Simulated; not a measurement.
# HfNbTe4: what a guessed cell relaxes into, part 2 of 3

Where does this trial cell of HfNbTe4 go when cell and atoms are let free?

DFT PBE, scalar-relativistic, plane waves, PAW. Earlier steps stand in the parts before.

## Step 3: A loose first relaxation

input.yaml reads:

```yaml
crystal:
  lattice:
    - [4.83006217, 0.0, 0.0]
    - [-2.41503108, 4.18295654, 0.0]
    - [0.0, 0.0, 9.02323587]
  atoms:
    - { symbol: Hf, position: [0.0, 0.0, 0.0] }
    - { symbol: Nb, position: [0.0, 0.0, 0.5] }
    - { symbol: Te, position: [0.33333333, 0.66666667, 0.47528972] }
    - { symbol: Te, position: [0.66666667, 0.33333333, 0.52471028] }
    - { symbol: Te, position: [0.0, 0.0, 0.27381446] }
    - { symbol: Te, position: [0.0, 0.0, 0.72618554] }
basis:
  ecutwfc: 420
kpoints:
  mp_grid: { grid: [6, 6, 2] }
hamiltonian:
  xc: pbe
scf:
  occupations: { method: gaussian, width: 0.1 }
  lower_state_search: "off"
output:
  forces: true
  stress: true
  eigenvalues: true
relax:
  adjacent_minimum: "off"
  f_tol: 0.04
  max_steps: 70
  cell: { stress_tol: 0.4 }
```

The run is started by

```sh
dft run input.yaml --threads 1 --pin off --max-ram 2560MiB --backend cpu --events-out ev --progress --plain --runs-dir out
```

Log:

```text
Warning: RAYON_NUM_THREADS=1 ignored (pool sized by the plan → 1); use --threads N
Engine: dft, aarch64-unknown-linux-gnu
Pseudopotentials: kind: paw
Pseudopotential: Hf, paw, valence charge 26, recommended cutoff 420 eV (normal), Hf.paw
Pseudopotential: Nb, paw, valence charge 13, recommended cutoff 420 eV (normal), Nb.paw
Pseudopotential: Te, paw, valence charge 16, recommended cutoff 420 eV (normal), Te.paw
Functional definition: PBE
  parameter kappa = 0.804
  parameter beta = 0.06672455060314922
  exchange = pbe_x(kappa = kappa, mu = beta*pi^2/3)
  correlation = pbe_c(beta = beta)
Crystal: 6 atoms, lattice volume = 182.305 Å³
Basis set: ecut = 420 eV, 3487 PW (Γ), exchange–correlation on 72×72×128 points (8 copies of the dense FFT grid, shifted against one another)
Bands: 62, of which v1, the nominal top of the filled ones, is band 52 counted from 1 (51 counted from 0)
Symmetry: 12 space group operations
Space group: P-3m1 (ITA 164), of the structure as read, at distance tolerance 5.7e-5 Å
k-points: 14 of 72
Non-local potential: Hf, projectors of the file, l = 0: 3, l = 1: 2, l = 2: 2, l = 3: 3
Non-local potential: Nb, projectors of the file, l = 0: 3, l = 1: 2, l = 2: 2, l = 3: 1
Non-local potential: Te, projectors of the file, l = 0: 2, l = 1: 2, l = 2: 2, l = 3: 2
PAW form: soft (Blöchl's): semilocal exchange-correlation on the pseudo side does not see the compensation charge
PAW one-centre angular grid: Hf, 590 points (default); XC on 64 Gauss nodes
PAW one-centre angular grid: Nb, 590 points (default); XC on 64 Gauss nodes
PAW one-centre angular grid: Te, 590 points (default); XC on 64 Gauss nodes
Initial density: superposition of atomic densities (neutral atoms: chi_scale 0, normalization atom), corrected by the library's trained network
Initial wavefunctions: pseudopotential atomic-orbital guess
Functional: x = pbe(κ = 0.804, μ = 0.2195149727645171), c = pbe(β = 0.06672455060314922)
SCF iter   1: F=—  HF=-48178.483363 eV  |F-HF|=—  |Δ(HF+E_count)|=         —  Δρ=8.43e-3  dr2=6.51e-1  ethr=1.77e-3  ⟨swp⟩=7.0  Hψ=3512  notcnv=0  defer=2
preconditioner: auto → LDOS  [metal: Δε(μ)=0.016 eV  Ē_g=9.873 eV  σ=0.100 eV  W_gap=0.09  n_scr=36 (ndim 8)  ℏωp=18.9 eV  f_vac=0.172  D(μ)=7.39/eV (n_scr^D=66)  β→1.0]
SCF iter   2: F=—  HF=-48178.448798 eV  |F-HF|=—  |Δ(HF+E_count)|=   3.46e-2  Δρ=4.06e-3  dr2=5.11e-2  ethr=6.32e-4  ⟨swp⟩=2.0  Hψ=1098  notcnv=0  defer=45
SCF iter   3: F=—  HF=-48178.446067 eV  |F-HF|=—  |Δ(HF+E_count)|=   2.73e-3  Δρ=2.52e-3  dr2=3.41e-2  ethr=4.96e-5  ⟨swp⟩=2.0  Hψ=1486  notcnv=0  defer=45
SCF iter   4: F=—  HF=-48178.442354 eV  |F-HF|=—  |Δ(HF+E_count)|=   3.71e-3  Δρ=1.01e-3  dr2=3.32e-3  ethr=3.31e-5  ⟨swp⟩=2.1  Hψ=1379  notcnv=0  defer=45
SCF iter   5: F=—  HF=-48178.441889 eV  |F-HF|=—  |Δ(HF+E_count)|=   4.65e-4  Δρ=3.08e-4  dr2=2.71e-4  ethr=3.22e-6  ⟨swp⟩=2.0  Hψ=1410  notcnv=0  defer=45
SCF iter   6: F=—  HF=-48178.441868 eV  |F-HF|=—  |Δ(HF+E_count)|=   2.12e-5  Δρ=1.20e-4  dr2=3.04e-5  ethr=2.63e-7  ⟨swp⟩=2.0  Hψ=1548  notcnv=0  defer=45
SCF iter   7: F=—  HF=-48178.441887 eV  |F-HF|=—  |Δ(HF+E_count)|=   1.90e-5  Δρ=4.14e-5  dr2=4.38e-6  ethr=2.95e-8  ⟨swp⟩=2.0  Hψ=1578  notcnv=0  defer=44
SCF iter   8: F=—  HF=-48178.441889 eV  |F-HF|=—  |Δ(HF+E_count)|=   2.13e-6  Δρ=1.43e-5  dr2=9.46e-7  ethr=4.25e-9  ⟨swp⟩=2.0  Hψ=1227  notcnv=0  defer=44
SCF iter   9: F=-48178.441889 eV  HF=-48178.441889 eV  |F-HF|=4.64e-9  |Δ(HF+E_count)|=   1.39e-7  Δρ=4.58e-6  dr2=5.97e-8  ethr=9.71e-11  ⟨swp⟩=9.4  Hψ=4309  notcnv=0
SCF 1 converged in 9 iterations: F = -48178.441889 eV  dr2 = 5.97e-8
relax step   1: F+E_penalty+E_count = -48178.44188920 eV  Δ(F+E_penalty+E_count) = +0.000e0 eV  max|allowed force component| = 1.873e1 eV/Å  Δτ_max = 0.0000 Å  P = +40.116 GPa  Ω = 182.305 Å³  (9 SCF iters, dr2 threshold 1.00e-7 eV, accepted)
Crystal: 6 atoms, lattice volume = 192.296 Å³
Basis set: ecut = 420 eV, 3745 PW (Γ), exchange–correlation on 72×72×128 points (8 copies of the dense FFT grid, shifted against one another)
Initial density: handed on by an earlier stage of this run
Initial wavefunctions: those handed on with the density
SCF iter   1: F=—  HF=-48186.614606 eV  |F-HF|=—  |Δ(HF+E_count)|=         —  Δρ=2.72e-2  dr2=3.54e0  ethr=3.10e-3  ⟨swp⟩=7.4  Hψ=3397  notcnv=0
preconditioner: auto → LDOS  [metal: Δε(μ)=0.062 eV  Ē_g=9.816 eV  σ=0.100 eV  W_gap=0.32  n_scr=36 (ndim 8)  ℏωp=18.4 eV  f_vac=0.170  D(μ)=5.52/eV (n_scr^D=36)  β→1.0]
SCF iter   2: F=—  HF=-48186.215921 eV  |F-HF|=—  |Δ(HF+E_count)|=   3.99e-1  Δρ=1.32e-2  dr2=1.17e0  ethr=3.10e-3  ⟨swp⟩=3.0  Hψ=1339  notcnv=0  defer=44
SCF iter   3: F=—  HF=-48186.141088 eV  |F-HF|=—  |Δ(HF+E_count)|=   7.48e-2  Δρ=6.18e-3  dr2=1.42e-1  ethr=1.13e-3  ⟨swp⟩=2.6  Hψ=1208  notcnv=0  defer=44
SCF iter   4: F=—  HF=-48186.122504 eV  |F-HF|=—  |Δ(HF+E_count)|=   1.86e-2  Δρ=2.25e-3  dr2=4.11e-2  ethr=1.38e-4  ⟨swp⟩=2.2  Hψ=1658  notcnv=0  defer=43
SCF iter   5: F=—  HF=-48186.118501 eV  |F-HF|=—  |Δ(HF+E_count)|=   4.00e-3  Δρ=4.70e-4  dr2=1.63e-3  ethr=3.99e-5  ⟨swp⟩=2.0  Hψ=936  notcnv=0  defer=43
SCF iter   6: F=—  HF=-48186.118396 eV  |F-HF|=—  |Δ(HF+E_count)|=   1.05e-4  Δρ=2.63e-4  dr2=4.26e-4  ethr=1.59e-6  ⟨swp⟩=2.0  Hψ=1529  notcnv=0  defer=43
SCF iter   7: F=—  HF=-48186.118308 eV  |F-HF|=—  |Δ(HF+E_count)|=   8.80e-5  Δρ=9.95e-5  dr2=2.91e-5  ethr=4.14e-7  ⟨swp⟩=2.0  Hψ=1537  notcnv=0  defer=43
SCF iter   8: F=—  HF=-48186.118308 eV  |F-HF|=—  |Δ(HF+E_count)|=   8.69e-7  Δρ=2.73e-5  dr2=1.23e-6  ethr=2.83e-8  ⟨swp⟩=2.0  Hψ=980  notcnv=0  defer=43
SCF iter   9: F=-48186.118309 eV  HF=-48186.118309 eV  |F-HF|=5.89e-8  |Δ(HF+E_count)|=   9.16e-7  Δρ=6.71e-6  dr2=9.48e-8  ethr=5.83e-10  ⟨swp⟩=12.2  Hψ=4159  notcnv=0
SCF 2 converged in 9 iterations: F = -48186.118309 eV  dr2 = 9.48e-8
relax step   2: F+E_penalty+E_count = -48186.11830944 eV  Δ(F+E_penalty+E_count) = -7.676e0 eV  max|allowed force component| = 2.879e0 eV/Å  Δτ_max = 0.1950 Å  P = +24.608 GPa  Ω = 192.296 Å³  energy of the carried Pulay correction = -2.496e-3 eV  (9 SCF iters, dr2 threshold 6.00e-7 eV, accepted)
Crystal: 6 atoms, lattice volume = 205.624 Å³
Basis set: ecut = 420 eV, 3987 PW (Γ), exchange–correlation on 72×72×128 points (8 copies of the dense FFT grid, shifted against one another)
iter 1 solved again at ethr=1.43e-3 eV; its pass at ethr=3.10e-3 eV (dr2=1.47e0 eV) is discarded
SCF iter   1: F=—  HF=-48189.058459 eV  |F-HF|=—  |Δ(HF+E_count)|=         —  Δρ=1.26e-2  dr2=1.49e0  ethr=1.43e-3  ⟨swp⟩=1.1  Hψ=3848  notcnv=0
preconditioner: auto → LDOS  [metal: Δε(μ)=0.066 eV  Ē_g=9.430 eV  σ=0.100 eV  W_gap=0.36  n_scr=48 (ndim 8)  ℏωp=17.8 eV  f_vac=0.199  D(μ)=6.91/eV (n_scr^D=48)  β→1.0]
SCF iter   2: F=—  HF=-48188.885993 eV  |F-HF|=—  |Δ(HF+E_count)|=   1.72e-1  Δρ=6.48e-3  dr2=1.18e-1  ethr=1.43e-3  ⟨swp⟩=3.2  Hψ=1342  notcnv=0  defer=1
SCF iter   3: F=—  HF=-48188.863436 eV  |F-HF|=—  |Δ(HF+E_count)|=   2.26e-2  Δρ=2.68e-3  dr2=4.21e-2  ethr=1.14e-4  ⟨swp⟩=2.0  Hψ=1687  notcnv=0  defer=25
SCF iter   4: F=—  HF=-48188.857818 eV  |F-HF|=—  |Δ(HF+E_count)|=   5.62e-3  Δρ=1.06e-3  dr2=8.79e-3  ethr=4.09e-5  ⟨swp⟩=2.0  Hψ=1303  notcnv=0  defer=25
SCF iter   5: F=—  HF=-48188.856737 eV  |F-HF|=—  |Δ(HF+E_count)|=   1.08e-3  Δρ=3.26e-4  dr2=3.89e-4  ethr=8.53e-6  ⟨swp⟩=2.0  Hψ=1238  notcnv=0  defer=25
SCF iter   6: F=—  HF=-48188.856662 eV  |F-HF|=—  |Δ(HF+E_count)|=   7.53e-5  Δρ=2.17e-4  dr2=2.64e-4  ethr=3.77e-7  ⟨swp⟩=2.0  Hψ=1460  notcnv=0  defer=25
SCF iter   7: F=—  HF=-48188.856662 eV  |F-HF|=—  |Δ(HF+E_count)|=   3.68e-7  Δρ=9.64e-5  dr2=5.22e-5  ethr=2.57e-7  ⟨swp⟩=1.9  Hψ=929  notcnv=0  defer=25
SCF iter   8: F=—  HF=-48188.856662 eV  |F-HF|=—  |Δ(HF+E_count)|=   3.97e-7  Δρ=3.20e-5  dr2=6.58e-6  ethr=5.07e-8  ⟨swp⟩=1.9  Hψ=936  notcnv=0  defer=25
SCF iter   9: F=-48188.856662 eV  HF=-48188.856662 eV  |F-HF|=3.92e-7  |Δ(HF+E_count)|=   1.65e-7  Δρ=1.06e-5  dr2=5.53e-7  ethr=5.83e-10  ⟨swp⟩=9.6  Hψ=4552  notcnv=0
SCF 3 converged in 9 iterations: F = -48188.856662 eV  dr2 = 5.53e-7
relax step   3: F+E_penalty+E_count = -48188.85666155 eV  Δ(F+E_penalty+E_count) = -2.738e0 eV  max|allowed force component| = 1.973e0 eV/Å  Δτ_max = 0.0367 Å  P = +14.107 GPa  Ω = 205.624 Å³  energy of the carried Pulay correction = -5.625e-3 eV  (9 SCF iters, dr2 threshold 6.00e-7 eV, accepted)
[... from here on, the SCF cycles and remarks between the steps are left out ...]
relax step   4: F+E_penalty+E_count = -48190.50677386 eV  Δ(F+E_penalty+E_count) = -1.650e0 eV  max|allowed force component| = 8.344e-1 eV/Å  Δτ_max = 0.1258 Å  P = +5.783 GPa  Ω = 220.558 Å³  energy of the carried Pulay correction = -8.888e-3 eV  (9 SCF iters, dr2 threshold 6.00e-7 eV, accepted)
relax step   5: F+E_penalty+E_count = -48190.97688424 eV  Δ(F+E_penalty+E_count) = -4.701e-1 eV  max|allowed force component| = 4.678e-1 eV/Å  Δτ_max = 0.1740 Å  P = +1.072 GPa  Ω = 228.740 Å³  energy of the carried Pulay correction = -1.058e-2 eV  (8 SCF iters, dr2 threshold 6.00e-7 eV, accepted)
relax step   6: F+E_penalty+E_count = -48191.00584790 eV  Δ(F+E_penalty+E_count) = -2.896e-2 eV  max|allowed force component| = 2.224e-1 eV/Å  Δτ_max = 0.1945 Å  P = -0.954 GPa  Ω = 242.918 Å³  energy of the carried Pulay correction = -1.335e-2 eV  (9 SCF iters, dr2 threshold 6.00e-7 eV, accepted)
relax step   7: F+E_penalty+E_count = -48191.06977288 eV  Δ(F+E_penalty+E_count) = -6.392e-2 eV  max|allowed force component| = 2.177e-1 eV/Å  Δτ_max = 0.0985 Å  P = -0.335 GPa  Ω = 235.935 Å³  energy of the carried Pulay correction = -1.201e-2 eV  (8 SCF iters, dr2 threshold 6.00e-7 eV, accepted)
relax step   8: F+E_penalty+E_count = -48191.08777372 eV  Δ(F+E_penalty+E_count) = -1.800e-2 eV  max|allowed force component| = 5.613e-2 eV/Å  Δτ_max = 0.0129 Å  P = -0.128 GPa  Ω = 233.251 Å³  energy of the carried Pulay correction = -1.148e-2 eV  (7 SCF iters, dr2 threshold 6.00e-7 eV, accepted)
relax step   9: F+E_penalty+E_count = -48191.09267334 eV  Δ(F+E_penalty+E_count) = -4.900e-3 eV  max|allowed force component| = 6.193e-3 eV/Å  Δτ_max = 0.0177 Å  P = +0.025 GPa  Ω = 230.887 Å³  energy of the carried Pulay correction = -1.101e-2 eV  (7 SCF iters, dr2 threshold 1.97e-7 eV, accepted)
relax step  10: F+E_penalty+E_count = -48191.15764690 eV  Δ(F+E_penalty+E_count) = -6.497e-2 eV  max|allowed force component| = 9.208e-3 eV/Å  Δτ_max = 0.0000 Å  P = +0.502 GPa  Ω = 230.887 Å³  stress off target by 1.26e0 GPa  SCF on the basis re-selected at this cell (its energy is not comparable with the rows above)  (8 SCF iters)
relax step  11: F+E_penalty+E_count = -48191.16354192 eV  Δ(F+E_penalty+E_count) = -5.895e-3 eV  max|allowed force component| = 1.294e-2 eV/Å  Δτ_max = 0.0025 Å  P = +0.156 GPa  Ω = 232.013 Å³  energy of the carried Pulay correction = -1.667e-4 eV  (6 SCF iters, dr2 threshold 6.00e-7 eV, accepted)
iter 1 solved again at ethr=3.88e-7 eV; its pass at ethr=3.10e-3 eV (dr2=3.99e-4 eV) is discarded
SCF iter   1: F=—  HF=-48191.163220 eV  |F-HF|=—  |Δ(HF+E_count)|=         —  Δρ=8.60e-5  dr2=5.41e-7  ethr=3.88e-7  ⟨swp⟩=3.5  Hψ=5383  notcnv=0
eigensolver tolerance schedule: the retry pair's looser diagonalisation over-reported the residual by 737.11 of it (diagonalisation noise at 0.10 of the residual, at the tolerance the schedule requests for it); recorded, not acted on — ethr = c·dr2/N_el stays at c = 1.0e-1
preconditioner: auto → LDOS  [metal: Δε(μ)=0.024 eV  Ē_g=8.982 eV  σ=0.100 eV  W_gap=0.13  n_scr=50 (ndim 8)  ℏωp=16.7 eV  f_vac=0.181  D(μ)=7.73/eV (n_scr^D=50)  β→1.0]
SCF iter   2: F=—  HF=-48191.163704 eV  |F-HF|=—  |Δ(HF+E_count)|=   4.83e-4  Δρ=5.35e-6  dr2=2.60e-7  ethr=5.25e-10  ⟨swp⟩=2.9  Hψ=1672  notcnv=0
SCF iter   3: F=—  HF=-48191.163703 eV  |F-HF|=—  |Δ(HF+E_count)|=   1.55e-8  Δρ=3.31e-6  dr2=3.04e-8  ethr=2.52e-10  ⟨swp⟩=2.0  Hψ=1591  notcnv=0
SCF iter   4: F=—  HF=-48191.163703 eV  |F-HF|=—  |Δ(HF+E_count)|=   1.18e-7  Δρ=2.12e-6  dr2=3.03e-8  ethr=2.95e-11  ⟨swp⟩=2.0  Hψ=1592  notcnv=0
SCF iter   5: F=—  HF=-48191.163703 eV  |F-HF|=—  |Δ(HF+E_count)|=   9.30e-8  Δρ=2.12e-6  dr2=2.13e-8  ethr=2.94e-11  ⟨swp⟩=1.0  Hψ=868  notcnv=0
SCF iter   6: F=-48191.163703 eV  HF=-48191.163703 eV  |F-HF|=1.67e-8  |Δ(HF+E_count)|=   1.92e-7  Δρ=7.16e-7  dr2=3.21e-9  ethr=3.73e-12  ⟨swp⟩=4.7  Hψ=3089  notcnv=0
SCF 12 converged in 6 iterations: F = -48191.163703 eV  dr2 = 3.21e-9
relax step  12: F+E_penalty+E_count = -48191.16370349 eV  Δ(F+E_penalty+E_count) = -1.616e-4 eV  max|allowed force component| = 1.309e-2 eV/Å  Δτ_max = 0.0000 Å  P = +0.156 GPa  Ω = 232.013 Å³  stress off target by 3.41e-1 GPa  SCF on the basis re-selected at this cell (its energy is not comparable with the rows above)  (6 SCF iters)
basis re-selected at this cell: Δ(F+E_penalty+E_count) = -1.616e-4 eV, ΔP = -0.000 GPa vs the last step (what re-selecting the basis moved, of the pressure what is left beyond the Pulay correction that the steps carried, after the strain that the cell walked since its last selection, with what the two solves' SCF thresholds leave and, on support functions, any second-order correction that the steps lacked; it is no measure of the basis error at this ecutwfc). This SCF's stress stands 3.41e-1 GPa from its target on what of the cell is left free (relax.cell.stress_tol is 4.00e-1 GPa) and its largest allowed force component is 1.31e-2 eV/Å (relax.f_tol is 4.00e-2 eV/Å): within both
SCF converged after 6 iterations
Free energy (F): -48191.163703 eV
Harris-Foulkes:  -48191.163703 eV  (|F-HF|=1.67e-8)
Internal energy: -48191.125052 eV  (E = F + TS)
E sigma→0 (E₀):  -48191.144378 eV
Entropy (-TS):   -0.038651 eV (-6.442 meV/atom)
Fermi energy:    7.294249 eV
--- Per-component energies (eV) ---
  E_band       = -1669.489671
  E_kinetic    = 1532.591112
  E_local      = -16126.637619  (includes V_loc(G=0)·N_el)
  E_nonlocal   = -2365.063858
  E_hartree    = 8190.345004
  E_xc         = -967.165458
  E_vxc        = -888.182485  (∫ρ·V_xc dr)
  E_paw        = -28649.906015  (= ΣΔE_a)
  E_vpaw       = -202.886979  (= ΣTr[D̂ρ^β])
  E_aug_tail   = -0.000731  (compensation charges beyond the density's cutoff)
  E_ewald      = -9805.287488
  E_smearing   = -0.038651  (= −TS)
  E_closure    = 0.000000  (closes the sum)
  Σ components = -48191.163703   (vs F -48191.163703, Δ=0.00e0)
--- Forces (eV/Å), atoms counted from 1 ---
  atom   1  Hf    -0.00000000     0.00000000     0.00000000
  atom   2  Nb    -0.00000000     0.00000000     0.00000000
  atom   3  Te     0.00000000     0.00000000    -0.00470213
  atom   4  Te    -0.00000000    -0.00000000     0.00470213
  atom   5  Te     0.00000000     0.00000000    -0.01309470
  atom   6  Te     0.00000000    -0.00000000     0.01309470
  max |Σ_I F_I| component: 5.20e-18 eV/Å
--- Stress (GPa, compression-positive) ---
        0.063055       0.000000      -0.000000
        0.000000       0.063055      -0.000000
       -0.000000      -0.000000       0.340910
  P = ⅓ Tr σ = 0.1557 GPa (1.557 kbar)
--- Band table (eV; the first three rows and the last of 14) ---
  k-point 0: bands = ["-56.1710", "-48.1811", "-29.6948", "-29.6948", "-29.6831", "-29.6831", "-29.6317", "-29.6317", "-29.6214", "-29.6184", "-29.6162", "-29.6162", "-29.1086", "-29.0874", "-29.0665", "-29.0665", "-29.0665", "-29.0665", "-29.0510", "-29.0510", "-29.0503", "-29.0503", "-24.9084", "-24.9084", "-24.4839", "-24.4113", "-24.1668", "-24.1668", "-6.3305", "-6.3299", "-6.1215", "-6.1215", "-6.0062", "-6.0062", "-5.9904", "-5.7446", "-3.4916", "-3.4437", "-1.8151", "2.4042", "2.4042", "2.7363", "4.3423", "5.3583", "5.3583", "5.5319", "5.5319", "5.8403", "6.3309", "6.4968", "7.2761", "7.2761", "7.3385", "7.3385", "8.1111", "8.1111", "8.7600", "9.7881", "9.7881", "10.4640", "10.4640", "11.5532"]
  k-point 1: bands = ["-56.1710", "-48.1811", "-29.6948", "-29.6948", "-29.6831", "-29.6831", "-29.6317", "-29.6317", "-29.6214", "-29.6184", "-29.6162", "-29.6162", "-29.1043", "-29.0918", "-29.0665", "-29.0665", "-29.0665", "-29.0665", "-29.0509", "-29.0509", "-29.0504", "-29.0504", "-24.9084", "-24.9084", "-24.4817", "-24.4135", "-24.1668", "-24.1668", "-6.3305", "-6.3299", "-6.1215", "-6.1215", "-6.0062", "-6.0062", "-5.9929", "-5.7344", "-3.7208", "-3.1568", "-1.9215", "2.4048", "2.4048", "3.2296", "3.9432", "5.3218", "5.3218", "5.5722", "5.6117", "5.6117", "6.1693", "6.4387", "6.8053", "6.8053", "7.9471", "7.9471", "8.1113", "8.1113", "9.5140", "9.5140", "9.6436", "10.4526", "10.4526", "11.6141"]
  k-point 2: bands = ["-56.1710", "-48.1810", "-29.6980", "-29.6955", "-29.6784", "-29.6780", "-29.6344", "-29.6329", "-29.6255", "-29.6189", "-29.6164", "-29.6119", "-29.1086", "-29.0874", "-29.0665", "-29.0665", "-29.0665", "-29.0664", "-29.0510", "-29.0510", "-29.0503", "-29.0503", "-24.9089", "-24.9085", "-24.4838", "-24.4112", "-24.1705", "-24.1680", "-6.3304", "-6.3300", "-6.1215", "-6.1215", "-6.0063", "-6.0062", "-5.9902", "-5.5469", "-3.4792", "-3.4063", "-2.2129", "2.5010", "2.6193", "2.8080", "4.4547", "4.5912", "5.0272", "5.2837", "5.6976", "6.0867", "6.5780", "6.6865", "6.8364", "6.9978", "7.4387", "7.5013", "8.0449", "8.2525", "8.9137", "9.6617", "9.7462", "10.4213", "10.4643", "11.2691"]
  k-point 13: bands = ["-56.1710", "-48.1809", "-29.7049", "-29.6807", "-29.6807", "-29.6601", "-29.6408", "-29.6408", "-29.6380", "-29.6178", "-29.6109", "-29.6109", "-29.1042", "-29.0917", "-29.0664", "-29.0664", "-29.0664", "-29.0664", "-29.0509", "-29.0509", "-29.0504", "-29.0504", "-24.9099", "-24.9099", "-24.4814", "-24.4127", "-24.1780", "-24.1780", "-6.3305", "-6.3301", "-6.1214", "-6.1214", "-6.0064", "-6.0064", "-5.9901", "-4.0599", "-4.0599", "-3.4063", "-3.2419", "1.6658", "3.0833", "3.0833", "3.4994", "4.3369", "4.8059", "4.8059", "5.8950", "5.8950", "6.5696", "6.5696", "7.7643", "7.7643", "7.9351", "8.2889", "8.2889", "8.4056", "8.8496", "8.8496", "9.8345", "10.1911", "10.1911", "10.8309"]
--- Relaxed structure (10 steps of the walk, 10 accepted, 2 SCFs on fresh bases) ---
  F+E_penalty+E_count = -48191.16370349 eV   max|allowed force component| = 1.309e-2 eV/Å   (the final SCF, on the basis selected at the relaxed cell)
  cell:  # Å, volume = 232.0126 Å³
    - [4.95085945508226, -2.958947606643532e-9, 4.224272563123487e-17]
    - [-2.4754297249786066, 4.287570060147093, -8.44854512187408e-17]
    - [7.891535624206563e-17, -1.3668540660298515e-16, 10.929988554221094]
  atoms:
    - { symbol: Hf, position: [-7.265570700138283e-34, -2.542518878729026e-34, -6.00783459562553e-19] }
    - { symbol: Nb, position: [6.589721674847116e-34, 0.0, 0.5] }
    - { symbol: Te, position: [0.3333333333333333, 0.6666666666666666, 0.44381617850411037] }
    - { symbol: Te, position: [0.6666666666666667, 0.3333333333333333, 0.5561838214958896] }
    - { symbol: Te, position: [-1.5478567970962704e-27, 4.485748292627226e-18, 0.2413725555955553] }
    - { symbol: Te, position: [1.5478565742966523e-27, -4.4857482926272244e-18, 0.7586274444044445] }
```

Run time: 2.4 min. Hardware: 1 thread of Arm Neoverse V1, shared host; peak memory 0.57 GiB.

Relaxation path:

```csv
step,energy from step 1 (eV/cell),largest force component (eV/Å),pressure (GPa),volume (Å³)
1,0.0000,18.7289,40.12,182.30
2,-7.6764,2.8795,24.61,192.30
3,-10.4148,1.9730,14.11,205.62
4,-12.0649,0.8344,5.78,220.56
5,-12.5350,0.4678,1.07,228.74
6,-12.5640,0.2224,-0.95,242.92
7,-12.6279,0.2177,-0.34,235.93
8,-12.6459,0.0561,-0.13,233.25
9,-12.6508,0.0062,0.03,230.89
10,-12.7158,0.0092,0.50,230.89
11,-12.7217,0.0129,0.16,232.01
12,-12.7218,0.0131,0.16,232.01
```

Step 1 is the start. Steps 10, 12 each repeat the geometry before them on a plane-wave basis chosen anew, so the energy can jump there without any move.

|  | before | after | change |
| --- | --- | --- | --- |
| a (Å) | 4.830 | 4.951 | +2.5 % |
| b (Å) | 4.830 | 4.951 | +2.5 % |
| c (Å) | 9.023 | 10.930 | +21.1 % |
| volume (Å³/atom) | 30.38 | 38.67 | +27.3 % |
| shortest distance (Å) | 2.041 | 2.638 | +29.3 % |
| space group (0.01 Å) | P-3m1 | P-3m1 | same |

The run keeps the 12 symmetry operations of the start, so it could not have lowered the symmetry.

[end of part 2 of 3]
